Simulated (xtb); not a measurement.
# [CH11NPSi2]+ (SMILES [NH3+][SiH](P)C[SiH3]) at GFN2-xTB

Aim: the vertical singlet–triplet gap of [CH11NPSi2]+ at GFN2-xTB, from 2 runs. 

Program for the calculation: xtb 6.7.1.

2 further runs of the same task are left out: 2 set aside as unsound or not needed.

### Step 1. Starting point

[CH11NPSi2]+: 16 atoms, total charge +1, spin state singlet. As SMILES, `[NH3+][SiH](P)C[SiH3]`. Geometry: relaxed at GFN2-xTB. This is one conformer, not always the lowest.

Bond lengths: N1–Si2 1.995 Å, Si2–P3 2.239 Å, Si2–C4 1.887 Å, C4–Si5 1.939 Å, N1–H6 1.019 Å, N1–H7 1.021 Å, N1–H8 1.019 Å, Si2–H9 1.461 Å, P3–H10 1.396 Å, P3–H11 1.395 Å, C4–H12 1.092 Å, C4–H13 1.090 Å, Si5–H14 1.476 Å, Si5–H15 1.459 Å, Si5–H16 1.453 Å. Some angles: N1–Si2–P3 109.1°, N1–Si2–C4 99.1°, P3–Si2–C4 117.0°, Si2–C4–Si5 119.5°, N1–Si2–H9 94.8°, P3–Si2–H9 116.3°, C4–Si2–H9 115.8°, Si2–N1–H6 112.3°, Si2–N1–H7 109.5°, Si2–N1–H8 111.8°.

### Step 2. Energy and forces at GFN2-xTB

mol.xyz reads:

```xyz
16
start
N      0.31928     0.52308    -1.54162
Si     0.98025     0.22839     0.31714
P      2.85365    -0.99461     0.24265
C     -0.55139    -0.59295     1.05103
Si    -2.25929     0.32074     0.96184
H      0.93635     1.12922    -2.08030
H     -0.60307     0.95999    -1.51009
H      0.22175    -0.35401    -2.05127
H      1.14598     1.64880     0.61580
H      2.37016    -1.89917    -0.70443
H      3.48463    -0.21277    -0.72491
H     -0.67395    -1.59029     0.62273
H     -0.34773    -0.76517     2.10824
H     -2.54778     0.47003    -0.47845
H     -2.07754     1.64200     1.55298
H     -3.25131    -0.51330     1.61866
```

Command:

```
$ xtb mol.xyz -c 1 -u 0 --grad -P 1 > xtb.out
```

Log:

```text
* xtb version 6.7.1
[...]
          :  # basis functions                  49          :
[...]
          :  # electrons                        32          :
[...]
          :  Hamiltonian                  GFN2-xTB          :
[...]
          :  net charge                          1          :
          :  unpaired electrons                  0          :
[...]
   *** convergence criteria satisfied after 14 iterations ***
[...]
         ::                     SUMMARY                     ::
         :::::::::::::::::::::::::::::::::::::::::::::::::::::
         :: total energy             -16.226350906937 Eh    ::
         :: gradient norm              0.000674530232 Eh/a0 ::
         :: HOMO-LUMO gap              4.186453894873 eV    ::
         ::.................................................::
         :: SCC energy               -16.399569904066 Eh    ::
         :: -> isotropic ES            0.113125300603 Eh    ::
         :: -> anisotropic ES         -0.003845656526 Eh    ::
         :: -> anisotropic XC          0.002456452344 Eh    ::
         :: -> dispersion             -0.010773283291 Eh    ::
         :: repulsion energy           0.173218997129 Eh    ::
         :: add. restraining           0.000000000000 Eh    ::
         :: total charge               1.000000000000 e     ::
         :::::::::::::::::::::::::::::::::::::::::::::::::::::
[...]
        16        2.0000           -0.5320898             -14.4789 (HOMO)
        17                         -0.3782405             -10.2924 (LUMO)
[...]
     #   Z          covCN         q      C6AA      α(0)
     1   7 N        3.351    -0.322    28.257     7.895
     2  14 Si       3.516     0.498   100.029    19.320
     3  15 P        2.882    -0.043   162.233    22.888
     4   6 C        3.593    -0.270    26.786     7.496
     5  14 Si       3.643     0.465    98.447    19.027
     6   1 H        0.860     0.230     0.963     1.538
     7   1 H        0.860     0.237     0.935     1.515
     8   1 H        0.860     0.227     0.979     1.550
     9   1 H        0.919    -0.014     3.317     2.848
    10   1 H        0.977     0.047     2.349     2.395
    11   1 H        0.977     0.047     2.348     2.395
    12   1 H        0.924     0.062     2.172     2.305
    13   1 H        0.925     0.055     2.257     2.349
    14   1 H        0.915    -0.104     5.701     3.735
[...]
     #   Z sym  total        # sym  WBO       # sym  WBO       # sym  WBO
 ---------------------------------------------------------------------------
     1   7 N    3.464 --     8 H    0.947     6 H    0.945     7 H    0.933
                             2 Si   0.538
     2  14 Si   3.601 --     3 P    1.055     4 C    0.988     9 H    0.866
                             1 N    0.538
     3  15 P    3.115 --     2 Si   1.055    11 H    0.953    10 H    0.951
     4   6 C    3.955 --     2 Si   0.988    13 H    0.970    12 H    0.958
                             5 Si   0.833
     5  14 Si   3.556 --    15 H    0.900    16 H    0.899    14 H    0.887
                             4 C    0.833
     6   1 H    0.947 --     1 N    0.945
     7   1 H    0.944 --     1 N    0.933
     8   1 H    0.949 --     1 N    0.947
     9   1 H    1.000 --     2 Si   0.866
[...]
molecular dipole:
                 x           y           z       tot (Debye)
 q only:        0.468       0.565      -1.044
   full:        0.399       0.478      -1.425       3.952
molecular quadrupole (traceless):
[...]
          | TOTAL ENERGY              -16.226350906937 Eh   |
          | GRADIENT NORM               0.000674530232 Eh/α |
          | HOMO-LUMO GAP               4.186453894873 eV   |
           -------------------------------------------------
[...]
```

Standard error:

```text
normal termination of xtb
```

Wall time 0.064 s (1 thread of Intel Xeon Platinum 8259CL at 2.50GHz (Skylake/Cascade Lake), shared host).

### Step 3. The triplet

xtb.inp reads:

```
$chrg 1
$spin 2
$end
```

mol.xyz reads:

```xyz
16

N      0.31928000     0.52308000    -1.54162000
Si     0.98025000     0.22839000     0.31714000
P      2.85365000    -0.99461000     0.24265000
C     -0.55139000    -0.59295000     1.05103000
Si    -2.25929000     0.32074000     0.96184000
H      0.93635000     1.12922000    -2.08030000
H     -0.60307000     0.95999000    -1.51009000
H      0.22175000    -0.35401000    -2.05127000
H      1.14598000     1.64880000     0.61580000
H      2.37016000    -1.89917000    -0.70443000
H      3.48463000    -0.21277000    -0.72491000
H     -0.67395000    -1.59029000     0.62273000
H     -0.34773000    -0.76517000     2.10824000
H     -2.54778000     0.47003000    -0.47845000
H     -2.07754000     1.64200000     1.55298000
H     -3.25131000    -0.51330000     1.61866000
```

Command:

```
$ xtb --gfn 2 -I xtb.inp --grad --parallel 1 -- mol.xyz | tee xtb.out
```

Log:

```text
* xtb version 6.7.1
[...]
          :  # basis functions                  49          :
[...]
          :  # electrons                        32          :
[...]
          :  Hamiltonian                  GFN2-xTB          :
[...]
          :  net charge                          1          :
          :  unpaired electrons                  2          :
[...]
   *** convergence criteria satisfied after 20 iterations ***
[...]
         ::                     SUMMARY                     ::
         :::::::::::::::::::::::::::::::::::::::::::::::::::::
         :: total energy             -16.064694820018 Eh    ::
         :: gradient norm              0.058900403494 Eh/a0 ::
         :: HOMO-LUMO gap              0.258310001503 eV    ::
         ::.................................................::
         :: SCC energy               -16.237913817147 Eh    ::
         :: -> isotropic ES            0.102747979188 Eh    ::
         :: -> anisotropic ES         -0.005092924692 Eh    ::
         :: -> anisotropic XC          0.004906860444 Eh    ::
         :: -> dispersion             -0.010713360456 Eh    ::
         :: repulsion energy           0.173218997129 Eh    ::
         :: add. restraining           0.000000000000 Eh    ::
         :: total charge               1.000000000000 e     ::
         :::::::::::::::::::::::::::::::::::::::::::::::::::::
[...]
        17        0.9933           -0.3664565              -9.9718 (HOMO)
        18        0.0067           -0.3569638              -9.7135 (LUMO)
[...]
     #   Z          covCN         q      C6AA      α(0)
     1   7 N        3.351    -0.316    28.112     7.875
     2  14 Si       3.516     0.365   103.457    19.648
     3  15 P        2.882     0.056   157.848    22.576
     4   6 C        3.593    -0.238    26.045     7.391
     5  14 Si       3.643     0.467    98.394    19.022
     6   1 H        0.860     0.221     1.007     1.572
     7   1 H        0.860     0.221     1.005     1.571
     8   1 H        0.860     0.220     1.011     1.575
     9   1 H        0.919    -0.008     3.197     2.796
    10   1 H        0.977     0.047     2.347     2.394
    11   1 H        0.977     0.043     2.404     2.423
    12   1 H        0.924     0.053     2.282     2.362
    13   1 H        0.925     0.062     2.178     2.308
    14   1 H        0.915    -0.096     5.429     3.644
[...]
     #   Z sym  total        # sym  WBO       # sym  WBO       # sym  WBO
 ---------------------------------------------------------------------------
     1   7 N    3.444 --     8 H    0.936     6 H    0.935     7 H    0.925
                             2 Si   0.536
     2  14 Si   3.148 --     4 C    0.847     9 H    0.821     3 P    0.770
                             1 N    0.536
     3  15 P    2.971 --    11 H    0.985    10 H    0.958     2 Si   0.770
                             4 C    0.166
     4   6 C    3.906 --    13 H    0.982    12 H    0.976     2 Si   0.847
                             5 Si   0.761     3 P    0.166
     5  14 Si   3.525 --    15 H    0.897    14 H    0.884    16 H    0.875
                             4 C    0.761
     6   1 H    0.951 --     1 N    0.935
     7   1 H    0.951 --     1 N    0.925
     8   1 H    0.952 --     1 N    0.936
[...]
molecular dipole:
                 x           y           z       tot (Debye)
 q only:        0.554       0.291      -0.832
   full:        0.406      -0.018      -1.620       4.245
molecular quadrupole (traceless):
[...]
          | TOTAL ENERGY              -16.064694820018 Eh   |
          | GRADIENT NORM               0.058900403494 Eh/α |
          | HOMO-LUMO GAP               0.258310001503 eV   |
           -------------------------------------------------
[...]
```

Standard error:

```text
normal termination of xtb
```

Run time: 0.064 s. Hardware: 1 thread of Intel Xeon Platinum 8259CL at 2.50GHz (Skylake/Cascade Lake), shared host.

### Step 4. Results

Level: GFN2-xTB.

```
                                        quantity          value
                           singlet: total energy   -16.22635 Eh
                            singlet: HOMO energy      -14.48 eV
                            singlet: LUMO energy      -10.29 eV
                          singlet: HOMO–LUMO gap        4.19 eV
                      singlet: dispersion energy  -28.29 kJ/mol
               singlet: largest force on an atom     0.020 eV/Å
         singlet: mean polarisability (D4 model)    103.8 bohr³
                           triplet: total energy   -16.06469 Eh
            triplet: HOMO energy (partly filled)       -9.97 eV
                            triplet: LUMO energy       -9.71 eV
                      triplet: dispersion energy  -28.13 kJ/mol
               triplet: largest force on an atom     2.373 eV/Å
         triplet: mean polarisability (D4 model)    103.5 bohr³
vertical energy of the triplet above the singlet       4.399 eV
```

In words: The method runs without spin polarisation, so open shells lack the exchange term that lowers high spin: such gaps come out too high and can have the wrong sign. At this shape the triplet lies 4.40 eV (101 kcal/mol) above the singlet. Mulliken charges (singlet) run from -0.32 on N1 to +0.50 on Si2.
